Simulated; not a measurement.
# CH4SSn: atomisation energy in Python

How much energy holds CH4SSn together? The task is an atomisation energy, for CH4SSn. SMILES: [CH3][Sn][SH].

All numbers are computed with an electronic-structure code, driven from Python. Level of theory: PBE0/x2c-TZVPPall.

## (1) The structure

Bond lengths: C1–Sn2 2.095 Å, Sn2–S3 2.399 Å, C1–H4 1.062 Å, C1–H5 1.109 Å, C1–H6 1.182 Å, S3–H7 1.428 Å. Angles: C1–Sn2–S3 107.4°, Sn2–C1–H4 111.9°, Sn2–C1–H5 113.6°, Sn2–C1–H6 109.8°, H4–C1–H5 107.1°, H4–C1–H6 108.1°, H5–C1–H6 106.0°, Sn2–S3–H7 93.0°.

The script holds or builds the structure itself.

## (2) The script

Input file tae_ch4ssn.py:

```python
# -*- coding: utf-8 -*-
"""Energy to split CH4SSn into its atoms."""

from collections import Counter

import dft as az


def single_point(molecule, charge=0, unpaired=0):
    calc = (
        molecule.calculation()
        .basis(gaussian="x2c-TZVPPall")
        .functional("pbe0")
    )
    if charge:
        calc = calc.charge(charge)
    if unpaired:
        calc = calc.spin("collinear", total=unpaired)
    return calc.run(threads=1, backend="cpu").report["free_energy_ev"]

geometry = (
    az.Crystal.molecule()
    .atom("C", (-0.7854, 0.6625, -0.31))
    .atom("Sn", (0.1028, -0.0776, 1.4374))
    .atom("S", (1.4287, -1.9781, 0.8183))
    .atom("H", (-1.4014, -0.0645, -0.7798))
    .atom("H", (-0.0534, 1.0085, -1.0673))
    .atom("H", (-1.456, 1.6009, -0.0518))
    .atom("H", (2.2259, -1.2196, -0.0925))
)

# unpaired electrons of the ground-state atoms
unpaired = {"C": 2, "Sn": 2, "S": 2, "H": 1}
counts = Counter(site.symbol for site in geometry.cartesian_sites)
atom_energy = {s: single_point(az.Crystal.molecule().atom(s, (0, 0, 0)), 0, unpaired[s]) for s in counts}
whole = single_point(geometry, 0, 0)
for s, e in atom_energy.items():
    print(f"{s:2s} x{counts[s]}  {e:14.5f} eV")
print(f"CH4SSn: {whole:.5f} eV")
split = sum(counts[s] * e for s, e in atom_energy.items()) - whole
print(f"atomisation energy (no zero-point term): {23.060548 * split:.1f} kcal/mol, {split / sum(counts.values()):.3f} eV an atom")
```

## (3) The input behind the calls

The engine receives this input (first run):

```yaml
crystal:
  periodic: [false, false, false]
  atoms:
    - { symbol: C, position_ang: [0.0, 0.0, 0.0] }
basis:
  gaussian:
    orbitals: x2c-TZVPPall
hamiltonian:
  xc: pbe0
magnetization:
  spin_polarized: true
  initial_magnetization: 2.0
```

## (4) Running it

Started as:

```bash
> python tae_ch4ssn.py
```

The log of the run:

```text
C  x1     -1029.15400 eV
Sn x1   -168064.61671 eV
S  x1    -10859.09450 eV
H  x4       -13.63409 eV
CH4SSn: -180029.53420 eV
atomisation energy (no zero-point term): 510.4 kcal/mol, 3.162 eV an atom
```

It took 12 s on 1 thread of Arm Neoverse V2, shared host; peak memory 0.48 GiB.

## (5) Inputs of later runs

The engine's inputs for some of the other runs:

Run 2, against run 1:

```diff
@@ -4 +4 @@
-    - { symbol: C, position_ang: [0.0, 0.0, 0.0] }
+    - { symbol: Sn, position_ang: [0.0, 0.0, 0.0] }
```

Run 3, against run 1:

```diff
@@ -4 +4 @@
-    - { symbol: C, position_ang: [0.0, 0.0, 0.0] }
+    - { symbol: S, position_ang: [0.0, 0.0, 0.0] }
```

Run 4, against run 1:

```diff
@@ -4 +4 @@
-    - { symbol: C, position_ang: [0.0, 0.0, 0.0] }
+    - { symbol: H, position_ang: [0.0, 0.0, 0.0] }
@@ -12 +12 @@
-  initial_magnetization: 2.0
+  initial_magnetization: 1.0
```

## (6) Run by run

The 5 runs, in the order started:

```tsv
run	system	unpaired or total moment	energy (eV)	<S²>	SCF cycles	CPU time (s)
1	C	2	-1029.1540	2.00	11	0.15
2	Sn	2	-168064.6167	2.00	23	2.3
3	S	2	-10859.0945	2.00	12	0.32
4	H	1	-13.6341	0.75	8	0.05
5	CH4SSn	not set	-180029.5342	0.00	17	8.2
```

Totals carry meaning only in balanced differences at one level of theory.

## (7) Results

```
                         quantity           value
atomisation energy, no zero point  510.4 kcal/mol
                    runs compared               5
```

Zero-point motion and spin-orbit terms of the atoms are left out, and both would lower it. 510.4 kcal/mol from the electronic energies, without the zero-point term. The geometry is a force-field or estimated start, not a minimum of this method, and the basis set is short of its limit. All parts are taken at fixed geometry, without zero-point energy. The spin-orbit lowering of heavy atoms is left out.
